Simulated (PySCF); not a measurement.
# C₂H₇FSi₂: NMR shifts at several levels of theory

How much do the NMR shifts of C₂H₇FSi₂ (`F[SiH2]/C=C/[SiH3]`) depend on the level of theory, and what does each level cost?

Computed with PySCF 2.14.0, with density-fitted response routines of our own, on a single molecule in the gas phase. Atoms count from 0, in the outputs and in this text.

## Step 1: The starting structure

12 atoms, charge 0, multiplicity 1; geometry from: GFN2-xTB. The atoms were then displaced at random by about 0.01 Å, so the start is not that level's minimum.

Bonds of the start (Å): F0–Si1 1.61, Si1–C2 1.89, C2–C3 1.30, C3–Si4 1.92, Si1–H5 1.45, Si1–H6 1.47, C2–H7 1.07, C3–H8 1.10, Si4–H9 1.48, Si4–H10 1.47, Si4–H11 1.44.

## Step 2: Relaxing the molecule at PBE0-D3(BJ)/def2-SVP

Job settings and geometry (Å):

```
{"job": {"xc": "PBE0", "basis": "def2-SVP", "d3": "d3bj", "grid": 1, "shake": 0.01, "kind": "geom"}, "charge": 0, "multiplicity": 1}
F      2.530670     0.298630     1.385030
Si     2.295130    -0.289060    -0.100170
C      0.439940    -0.246670    -0.469960
C     -0.439310     0.213750     0.371700
Si    -2.323880     0.250870     0.015480
H      2.826730    -1.634510    -0.017630
H      3.077590     0.594340    -0.968810
H      0.156570    -0.616520    -1.431340
H     -0.147880     0.593320     1.357850
H     -3.019130    -0.546660     1.046890
H     -2.793670     1.643210     0.104960
H     -2.563060    -0.288970    -1.303020
```

On the command line:

```console
$ OMP_NUM_THREADS=1 python probes_run.py task.json out
```

One launch serves the whole session: the jobs run in the order shown.

Output:

```text
step   0  E = -758.51546252  max force = 0.057871
step   1  E = -758.52273966  max force = 0.006797
step   2  E = -758.52311943  max force = 0.001228
step   3  E = -758.52317600  max force = 0.001649
step   4  E = -758.52320559  max force = 0.000184
step   5  E = -758.52320752  max force = 0.000076
optimisation converged
```

It took 26 s on 1 thread of Arm Neoverse V2, shared host; peak memory 0.46 GiB.

Relaxation path:

| step | energy from step 0 (eV) | largest force component (eV/Å) |
| --- | --- | --- |
| 0 | 0.0000 | 2.9758 |
| 1 | -0.1980 | 0.3495 |
| 2 | -0.2084 | 0.0631 |
| 3 | -0.2099 | 0.0848 |
| 4 | -0.2107 | 0.0095 |
| 5 | -0.2108 | 0.0039 |

Close pairs (by a distance rule), those that changed most:

| bond | before (Å) | after (Å) | change (Å) |
| --- | --- | --- | --- |
| Si4–H11 | 1.445 | 1.494 | +0.050 |
| C2–C3 | 1.301 | 1.345 | +0.044 |
| C3–Si4 | 1.918 | 1.875 | -0.043 |
| Si1–H5 | 1.449 | 1.491 | +0.042 |
| C2–H7 | 1.068 | 1.100 | +0.032 |
| Si1–C2 | 1.892 | 1.861 | -0.031 |
| Si1–H6 | 1.465 | 1.491 | +0.025 |
| Si4–H10 | 1.472 | 1.496 | +0.023 |

The final coordinates are the input of the step that follows.

| at the end point | value |
| --- | --- |
| point group (found at 0.08 Å tolerance) | Cs |
| rotational constants (GHz, main isotopes) | 9.301, 1.130, 1.032 |
| dipole moment (D) | 1.31 |

## Step 3: Shielding tensors: PBE0/pcSseg-2

Job settings and geometry (Å):

```
{"job": {"kind": "nmr", "xc": "PBE0", "basis": "pcSseg-2", "pop": false}, "charge": 0, "multiplicity": 1}
F      2.577584     0.150572     1.453043
Si     2.378575    -0.434820    -0.054163
C      0.568748    -0.294041    -0.465758
C     -0.325334     0.207687     0.405189
Si    -2.157946     0.378982     0.046714
H      2.840500    -1.852055    -0.064951
H      3.220134     0.374518    -0.980749
H      0.222598    -0.632554    -1.453750
H      0.045407     0.539504     1.386135
H     -2.963049    -0.387373     1.047125
H     -2.575826     1.812870     0.124477
H     -2.434138    -0.146364    -1.324695
```

With the program's defaults for keys left out, this is: GIAO PBE0/pcSseg-2 NMR shielding, non-relativistic, gas phase.

Output:

```text
coarse grid: 10848 points
cycle   1  E = -758.8747421283  dE =  9.755e-02  |g| = 6.000e-01  |ddm| = 2.483e+00
cycle   2  E = -758.7991885567  dE =  7.555e-02  |g| = 9.237e-01  |ddm| = 8.351e-01
cycle   3  E = -758.9368406214  dE = -1.377e-01  |g| = 7.378e-02  |ddm| = 5.355e-01
cycle   4  E = -758.9375168982  dE = -6.763e-04  |g| = 3.892e-02  |ddm| = 6.484e-02
cycle   5  E = -758.9378715436  dE = -3.546e-04  |g| = 1.169e-02  |ddm| = 3.143e-02
cycle   6  E = -758.9379007298  dE = -2.919e-05  |g| = 4.005e-03  |ddm| = 9.020e-03
cycle   7  E = -758.9379049612  dE = -4.231e-06  |g| = 3.932e-04  |ddm| = 2.950e-03
final grid: 95480 points
cycle   8  E = -758.9451696163  dE = -4.923e-05  |g| = 5.450e-03  |ddm| = 2.534e-02
cycle   9  E = -758.9451654484  dE =  4.168e-06  |g| = 6.564e-03  |ddm| = 8.551e-03
cycle  10  E = -758.9451771387  dE = -1.169e-05  |g| = 4.674e-04  |ddm| = 4.935e-03
cycle  11  E = -758.9451771513  dE = -1.257e-08  |g| = 3.721e-04  |ddm| = 4.845e-04
cycle  12  E = -758.9451771865  dE = -3.523e-08  |g| = 5.346e-05  |ddm| = 2.531e-04
cycle  13  E = -758.9451771872  dE = -6.331e-10  |g| = 3.693e-06  |ddm| = 4.037e-05
converged SCF energy = -758.9451771872

GIAO shielding tensors (ppm)
atom      isotropic    diamagn.    paramagn.     s11        s22        s33       span
  0 F      399.112     468.101     -68.988    377.502    406.170    413.665     36.162
  1 Si     356.269     875.149    -518.881    312.916    324.404    431.486    118.570
  2 C       23.309     256.469    -233.160   -103.672     21.789    151.810    255.481
  3 C       22.637     255.719    -233.083   -114.590     -1.863    184.363    298.953
  4 Si     406.666     878.030    -471.364    354.648    409.160    456.190    101.542
  5 H       25.952      27.699      -1.746     23.202     24.463     30.192      6.990
  6 H       25.957      27.717      -1.760     23.197     24.470     30.203      7.005
  7 H       24.151      32.515      -8.364     20.419     24.700     27.335      6.916
  8 H       23.732      32.429      -8.697     19.137     23.161     28.898      9.761
  9 H       26.884      28.458      -1.574     24.314     25.147     31.191      6.876
 10 H       26.882      28.463      -1.581     24.331     25.130     31.185      6.854
 11 H       27.148      29.071      -1.923     24.532     26.144     30.768      6.236
```

Run time: 35 s. Hardware: 1 thread of Arm Neoverse V2, shared host; peak memory 1.1 GiB.

The references, computed at this level on geometries of the same kind, shield at (ppm): 1H TMS 31.25, 13C TMS 184.1, 29Si TMS 341.3, 19F CFCl3 175.8. Their shielding less the atom's gives the shift. The references are single molecules in the gas phase, so shifts against H2O, NH3, PH3, H3PO4 or CFCl3 are not on the usual liquid scales and can be off by tens of ppm. Atoms listed in one row are averaged.

| atoms | environment | σ (ppm) | δ (ppm) |
| --- | --- | --- | --- |
| C3 | alkene CH | 22.6 | 161.5 |
| C2 | alkene CH | 23.3 | 160.8 |
| H8 | hydrogen on an alkene CH | 23.73 | 7.51 |
| H7 | hydrogen on an alkene CH | 24.15 | 7.09 |
| H5, H6 | hydrogen on a silicon bonded to C, F | 25.95 | 5.29 |
| H9, H10, H11 | hydrogen on a silicon bonded to C | 26.97 | 4.27 |
| F0 | fluorine bonded to Si | 399.1 | -223.3 |
| Si1 | silicon bonded to C, F, 2 H | 356.3 | -15.0 |
| Si4 | silicon bonded to C, 3 H | 406.7 | -65.4 |

## Step 4: Nuclear shieldings: mPW1PW91/pcSseg-2

Settings changed since step 3:

```diff
@@ -1,2 +1,2 @@
-{"job": {"kind": "nmr", "xc": "PBE0", "basis": "pcSseg-2", "pop": false}, "charge": 0, "multiplicity": 1}
+{"job": {"kind": "nmr", "xc": "mPW1PW91", "basis": "pcSseg-2", "pop": false}, "charge": 0, "multiplicity": 1}
 F      2.577584     0.150572     1.453043
```

Method: GIAO mPW1PW91/pcSseg-2 NMR shielding, non-relativistic, gas phase.

Output:

```text
coarse grid: 10848 points
cycle   1  E = -759.2952145434  dE =  9.636e-02  |g| = 6.132e-01  |ddm| = 2.479e+00
cycle   2  E = -759.2162814559  dE =  7.893e-02  |g| = 9.463e-01  |ddm| = 8.475e-01
cycle   3  E = -759.3598266301  dE = -1.435e-01  |g| = 7.428e-02  |ddm| = 5.445e-01
cycle   4  E = -759.3605246228  dE = -6.980e-04  |g| = 3.970e-02  |ddm| = 6.634e-02
cycle   5  E = -759.3608949589  dE = -3.703e-04  |g| = 1.185e-02  |ddm| = 3.208e-02
cycle   6  E = -759.3609254114  dE = -3.045e-05  |g| = 3.872e-03  |ddm| = 9.079e-03
cycle   7  E = -759.3609293878  dE = -3.976e-06  |g| = 4.028e-04  |ddm| = 2.899e-03
final grid: 95480 points
cycle   8  E = -759.3665222167  dE = -4.315e-05  |g| = 4.242e-03  |ddm| = 2.618e-02
cycle   9  E = -759.3665197525  dE =  2.464e-06  |g| = 5.149e-03  |ddm| = 6.815e-03
cycle  10  E = -759.3665267988  dE = -7.046e-06  |g| = 3.671e-04  |ddm| = 3.800e-03
cycle  11  E = -759.3665267994  dE = -5.898e-10  |g| = 3.559e-04  |ddm| = 4.431e-04
cycle  12  E = -759.3665268316  dE = -3.222e-08  |g| = 3.454e-05  |ddm| = 2.326e-04
cycle  13  E = -759.3665268319  dE = -2.892e-10  |g| = 7.720e-06  |ddm| = 3.252e-05
converged SCF energy = -759.3665268319

GIAO shielding tensors (ppm)
atom      isotropic    diamagn.    paramagn.     s11        s22        s33       span
  0 F      398.915     468.144     -69.229    378.338    405.446    412.963     34.625
  1 Si     355.761     875.320    -519.559    312.672    324.827    429.782    117.110
  2 C       22.865     256.378    -233.513   -104.552     21.501    151.644    256.196
  3 C       21.984     255.649    -233.665   -115.637     -2.029    183.617    299.254
  4 Si     405.049     878.191    -473.142    353.771    407.520    453.856    100.085
  5 H       26.041      27.781      -1.740     23.295     24.551     30.277      6.982
  6 H       26.045      27.799      -1.754     23.290     24.558     30.287      6.997
  7 H       24.234      32.523      -8.290     20.515     24.760     27.426      6.910
  8 H       23.806      32.431      -8.626     19.223     23.230     28.964      9.740
  9 H       26.960      28.547      -1.587     24.402     25.229     31.249      6.847
 10 H       26.958      28.553      -1.595     24.418     25.212     31.243      6.825
 11 H       27.216      29.174      -1.958     24.597     26.228     30.824      6.227
```

Wall time 35 s (1 thread of Arm Neoverse V2, shared host); peak memory 1.1 GiB.

Key values: δ C3 161.5, C2 160.7, F0 -221.7, Si1 -15.8, H8 7.49, H7 7.06 ppm.

## Step 5: Nuclear shieldings: WP04/pcSseg-2

Settings changed since step 4:

```diff
@@ -1,2 +1,2 @@
-{"job": {"kind": "nmr", "xc": "mPW1PW91", "basis": "pcSseg-2", "pop": false}, "charge": 0, "multiplicity": 1}
+{"job": {"kind": "nmr", "xc": "WP04", "basis": "pcSseg-2", "pop": false}, "charge": 0, "multiplicity": 1}
 F      2.577584     0.150572     1.453043
```

Level: GIAO WP04/pcSseg-2 NMR shielding, non-relativistic, gas phase.

Output:

```text
coarse grid: 10848 points
cycle   1  E = -769.5431372851  dE =  8.228e-02  |g| = 9.688e-01  |ddm| = 2.492e+00
cycle   2  E = -769.2227307395  dE =  3.204e-01  |g| = 1.684e+00  |ddm| = 1.432e+00
cycle   3  E = -769.6948786128  dE = -4.721e-01  |g| = 1.620e-01  |ddm| = 1.040e+00
cycle   4  E = -769.6976845760  dE = -2.806e-03  |g| = 1.006e-01  |ddm| = 1.557e-01
cycle   5  E = -769.7000767852  dE = -2.392e-03  |g| = 3.249e-02  |ddm| = 7.716e-02
cycle   6  E = -769.7003016245  dE = -2.248e-04  |g| = 1.200e-02  |ddm| = 2.488e-02
cycle   7  E = -769.7003403921  dE = -3.877e-05  |g| = 1.261e-03  |ddm| = 8.647e-03
cycle   8  E = -769.7003406808  dE = -2.887e-07  |g| = 1.882e-04  |ddm| = 8.933e-04
final grid: 95480 points
cycle   9  E = -769.7088195670  dE = -6.663e-05  |g| = 5.680e-03  |ddm| = 3.454e-02
cycle  10  E = -769.7088129137  dE =  6.653e-06  |g| = 7.235e-03  |ddm| = 9.446e-03
cycle  11  E = -769.7088273637  dE = -1.445e-05  |g| = 6.772e-04  |ddm| = 5.726e-03
cycle  12  E = -769.7088274350  dE = -7.131e-08  |g| = 2.813e-04  |ddm| = 5.078e-04
cycle  13  E = -769.7088274443  dE = -9.279e-09  |g| = 1.432e-04  |ddm| = 2.025e-04
cycle  14  E = -769.7088274483  dE = -3.994e-09  |g| = 4.323e-05  |ddm| = 9.825e-05
cycle  15  E = -769.7088274487  dE = -4.416e-10  |g| = 8.442e-06  |ddm| = 2.817e-05
converged SCF energy = -769.7088274487

GIAO shielding tensors (ppm)
atom      isotropic    diamagn.    paramagn.     s11        s22        s33       span
  0 F      398.172     471.754     -73.583    388.819    398.447    407.249     18.430
  1 Si     356.165     877.368    -521.203    319.768    334.007    414.721     94.953
  2 C       15.576     257.923    -242.347   -112.995     15.927    143.796    256.791
  3 C       11.780     257.362    -245.581   -126.776     -7.761    169.878    296.654
  4 Si     389.827     880.039    -490.212    346.343    392.571    430.567     84.224
  5 H       27.036      28.448      -1.412     24.330     25.523     31.255      6.925
  6 H       27.040      28.469      -1.429     24.326     25.530     31.264      6.938
  7 H       25.031      33.316      -8.285     21.499     25.425     28.169      6.670
  8 H       24.533      33.226      -8.693     20.046     24.006     29.547      9.500
  9 H       27.848      29.243      -1.395     25.425     26.177     31.942      6.517
 10 H       27.846      29.260      -1.415     25.440     26.160     31.936      6.496
 11 H       28.079      30.169      -2.090     25.528     27.169     31.541      6.014
```

Wall time 37 s (1 thread of Arm Neoverse V2, shared host); peak memory 1.2 GiB.

In short: δ C3 160.3, C2 156.5, F0 -220.8, Si1 -28.2, H8 7.08, H7 6.58 ppm.

## Step 6: Nuclear shieldings: B97-2/pcSseg-2

Settings changed since step 5:

```diff
@@ -1,2 +1,2 @@
-{"job": {"kind": "nmr", "xc": "WP04", "basis": "pcSseg-2", "pop": false}, "charge": 0, "multiplicity": 1}
+{"job": {"kind": "nmr", "xc": "B97-2", "basis": "pcSseg-2", "pop": false}, "charge": 0, "multiplicity": 1}
 F      2.577584     0.150572     1.453043
```

Method: GIAO B97-2/pcSseg-2 NMR shielding, non-relativistic, gas phase.

Output:

```text
coarse grid: 10848 points
cycle   1  E = -759.2822936113  dE =  8.927e-02  |g| = 6.333e-01  |ddm| = 2.493e+00
cycle   2  E = -759.1844136172  dE =  9.788e-02  |g| = 1.015e+00  |ddm| = 9.116e-01
cycle   3  E = -759.3513135709  dE = -1.669e-01  |g| = 7.778e-02  |ddm| = 6.055e-01
cycle   4  E = -759.3520923075  dE = -7.787e-04  |g| = 4.468e-02  |ddm| = 7.370e-02
cycle   5  E = -759.3525699577  dE = -4.777e-04  |g| = 1.325e-02  |ddm| = 3.539e-02
cycle   6  E = -759.3526098442  dE = -3.989e-05  |g| = 3.935e-03  |ddm| = 1.002e-02
cycle   7  E = -759.3526141046  dE = -4.260e-06  |g| = 5.157e-04  |ddm| = 3.218e-03
final grid: 95480 points
cycle   8  E = -759.3547806097  dE = -6.161e-05  |g| = 9.051e-03  |ddm| = 3.582e-02
cycle   9  E = -759.3547685845  dE =  1.203e-05  |g| = 1.228e-02  |ddm| = 9.069e-03
cycle  10  E = -759.3547904200  dE = -2.184e-05  |g| = 1.314e-03  |ddm| = 6.050e-03
cycle  11  E = -759.3547906023  dE = -1.823e-07  |g| = 5.347e-04  |ddm| = 9.020e-04
cycle  12  E = -759.3547906777  dE = -7.542e-08  |g| = 9.748e-05  |ddm| = 3.882e-04
cycle  13  E = -759.3547906795  dE = -1.754e-09  |g| = 4.674e-05  |ddm| = 8.415e-05
cycle  14  E = -759.3547906800  dE = -5.905e-10  |g| = 3.093e-06  |ddm| = 3.469e-05
converged SCF energy = -759.3547906800

GIAO shielding tensors (ppm)
atom      isotropic    diamagn.    paramagn.     s11        s22        s33       span
  0 F      399.629     468.546     -68.917    380.571    405.523    412.793     32.222
  1 Si     365.715     875.333    -509.618    323.869    336.514    436.762    112.893
  2 C       26.861     256.724    -229.863    -97.406     25.919    152.071    249.476
  3 C       25.883     256.004    -230.121   -108.287      3.096    182.841    291.128
  4 Si     411.745     878.212    -466.468    361.619    414.471    459.144     97.526
  5 H       26.177      27.889      -1.711     23.433     24.685     30.414      6.982
  6 H       26.182      27.908      -1.726     23.428     24.693     30.425      6.996
  7 H       24.360      32.700      -8.340     20.748     24.879     27.455      6.707
  8 H       23.932      32.603      -8.672     19.460     23.360     28.975      9.515
  9 H       27.079      28.667      -1.588     24.539     25.361     31.337      6.797
 10 H       27.077      28.674      -1.597     24.555     25.344     31.331      6.776
 11 H       27.344      29.328      -1.984     24.748     26.364     30.919      6.171
```

Run time: 36 s. Hardware: 1 thread of Arm Neoverse V2, shared host; peak memory 1.1 GiB.

In short: δ C3 157.6, C2 156.6, F0 -222.2, Si1 -18.1, H8 7.43, H7 7.00 ppm.

## Step 7: Nuclear shieldings: BHandHLYP/pcSseg-2

Settings changed since step 6:

```diff
@@ -1,2 +1,2 @@
-{"job": {"kind": "nmr", "xc": "B97-2", "basis": "pcSseg-2", "pop": false}, "charge": 0, "multiplicity": 1}
+{"job": {"kind": "nmr", "xc": "BHandHLYP", "basis": "pcSseg-2", "pop": false}, "charge": 0, "multiplicity": 1}
 F      2.577584     0.150572     1.453043
```

Level: GIAO BHandHLYP/pcSseg-2 NMR shielding, non-relativistic, gas phase.

Output:

```text
coarse grid: 10848 points
cycle   1  E = -759.2375296243  dE =  1.009e-01  |g| = 5.740e-01  |ddm| = 2.434e+00
cycle   2  E = -759.2345952588  dE =  2.934e-03  |g| = 6.639e-01  |ddm| = 6.289e-01
cycle   3  E = -759.2997449921  dE = -6.515e-02  |g| = 4.877e-02  |ddm| = 3.242e-01
cycle   4  E = -759.3001236752  dE = -3.787e-04  |g| = 2.659e-02  |ddm| = 5.276e-02
cycle   5  E = -759.3002812299  dE = -1.576e-04  |g| = 6.674e-03  |ddm| = 2.189e-02
cycle   6  E = -759.3002917844  dE = -1.055e-05  |g| = 1.636e-03  |ddm| = 5.154e-03
cycle   7  E = -759.3002923865  dE = -6.020e-07  |g| = 5.193e-04  |ddm| = 1.402e-03
final grid: 95480 points
cycle   8  E = -759.3052138656  dE = -1.528e-05  |g| = 2.245e-03  |ddm| = 1.749e-02
cycle   9  E = -759.3052140581  dE = -1.925e-07  |g| = 1.980e-03  |ddm| = 3.046e-03
cycle  10  E = -759.3052150458  dE = -9.877e-07  |g| = 2.291e-04  |ddm| = 1.456e-03
cycle  11  E = -759.3052150535  dE = -7.723e-09  |g| = 1.110e-04  |ddm| = 1.951e-04
cycle  12  E = -759.3052150561  dE = -2.634e-09  |g| = 2.894e-05  |ddm| = 8.711e-05
cycle  13  E = -759.3052150563  dE = -1.899e-10  |g| = 5.835e-06  |ddm| = 2.249e-05
converged SCF energy = -759.3052150563

GIAO shielding tensors (ppm)
atom      isotropic    diamagn.    paramagn.     s11        s22        s33       span
  0 F      403.985     468.961     -64.975    387.970    409.465    414.522     26.552
  1 Si     367.662     873.929    -506.266    329.486    341.377    432.124    102.638
  2 C       23.985     256.092    -232.107   -111.264     27.825    155.393    266.657
  3 C       21.125     255.668    -234.543   -124.482      2.965    184.892    309.375
  4 Si     410.048     876.593    -466.545    360.859    413.364    455.922     95.063
  5 H       26.454      27.847      -1.392     23.693     24.883     30.787      7.094
  6 H       26.459      27.865      -1.407     23.688     24.891     30.797      7.109
  7 H       24.552      32.773      -8.220     20.907     24.956     27.795      6.888
  8 H       24.060      32.696      -8.636     19.492     23.442     29.246      9.755
  9 H       27.269      28.560      -1.291     24.693     25.495     31.619      6.926
 10 H       27.267      28.563      -1.296     24.708     25.480     31.614      6.905
 11 H       27.464      29.129      -1.665     24.777     26.507     31.107      6.330
```

It took 35 s on 1 thread of Arm Neoverse V2, shared host; peak memory 1.1 GiB.

This run: δ C3 163.1, C2 160.3, F0 -202.0, Si1 -21.9, H8 7.39, H7 6.90 ppm.

## Step 8: Nuclear shieldings: CAM-B3LYP/pcSseg-2

Settings changed since step 7:

```diff
@@ -1,2 +1,2 @@
-{"job": {"kind": "nmr", "xc": "BHandHLYP", "basis": "pcSseg-2", "pop": false}, "charge": 0, "multiplicity": 1}
+{"job": {"kind": "nmr", "xc": "CAM-B3LYP", "basis": "pcSseg-2", "pop": false}, "charge": 0, "multiplicity": 1}
 F      2.577584     0.150572     1.453043
```

With the program's defaults for keys left out, this is: GIAO CAM-B3LYP/pcSseg-2 NMR shielding, non-relativistic, gas phase.

Output:

```text
coarse grid: 10848 points
cycle   1  E = -759.2652320036  dE =  9.986e-02  |g| = 6.112e-01  |ddm| = 2.432e+00
cycle   2  E = -759.2364193405  dE =  2.881e-02  |g| = 8.136e-01  |ddm| = 7.099e-01
cycle   3  E = -759.3315860568  dE = -9.517e-02  |g| = 5.855e-02  |ddm| = 3.899e-01
cycle   4  E = -759.3321264475  dE = -5.404e-04  |g| = 2.876e-02  |ddm| = 5.855e-02
cycle   5  E = -759.3323115677  dE = -1.851e-04  |g| = 6.897e-03  |ddm| = 2.597e-02
cycle   6  E = -759.3323222351  dE = -1.067e-05  |g| = 1.930e-03  |ddm| = 5.461e-03
cycle   7  E = -759.3323230557  dE = -8.207e-07  |g| = 6.763e-04  |ddm| = 1.659e-03
final grid: 95480 points
cycle   8  E = -759.3389487952  dE = -2.561e-05  |g| = 2.857e-03  |ddm| = 1.905e-02
cycle   9  E = -759.3389489271  dE = -1.319e-07  |g| = 2.584e-03  |ddm| = 3.751e-03
cycle  10  E = -759.3389506036  dE = -1.676e-06  |g| = 3.480e-04  |ddm| = 1.905e-03
cycle  11  E = -759.3389506230  dE = -1.941e-08  |g| = 1.645e-04  |ddm| = 2.873e-04
cycle  12  E = -759.3389506291  dE = -6.096e-09  |g| = 3.890e-05  |ddm| = 1.244e-04
cycle  13  E = -759.3389506295  dE = -3.132e-10  |g| = 6.442e-06  |ddm| = 2.889e-05
converged SCF energy = -759.3389506295

GIAO shielding tensors (ppm)
atom      isotropic    diamagn.    paramagn.     s11        s22        s33       span
  0 F      399.091     468.708     -69.617    378.195    406.168    412.909     34.714
  1 Si     346.479     874.594    -528.114    302.543    314.317    422.578    120.034
  2 C       19.306     255.931    -236.625   -112.934     19.839    151.013    263.947
  3 C       17.846     255.391    -237.545   -124.907     -5.086    183.530    308.437
  4 Si     397.171     877.237    -480.066    343.929    400.403    447.182    103.253
  5 H       26.149      27.720      -1.571     23.427     24.651     30.370      6.944
  6 H       26.153      27.737      -1.583     23.422     24.658     30.380      6.959
  7 H       24.360      32.548      -8.188     20.616     24.945     27.519      6.903
  8 H       23.919      32.501      -8.582     19.284     23.415     29.057      9.773
  9 H       27.067      28.399      -1.333     24.524     25.335     31.341      6.816
 10 H       27.065      28.401      -1.335     24.542     25.319     31.336      6.794
 11 H       27.288      28.931      -1.642     24.662     26.325     30.878      6.216
```

Wall time 51 s (1 thread of Arm Neoverse V2, shared host); peak memory 1.3 GiB.

This run: δ C3 164.7, C2 163.2, F0 -213.1, Si1 -17.5, H8 7.42, H7 6.98 ppm.

(Part 1 of 2 ends here.)
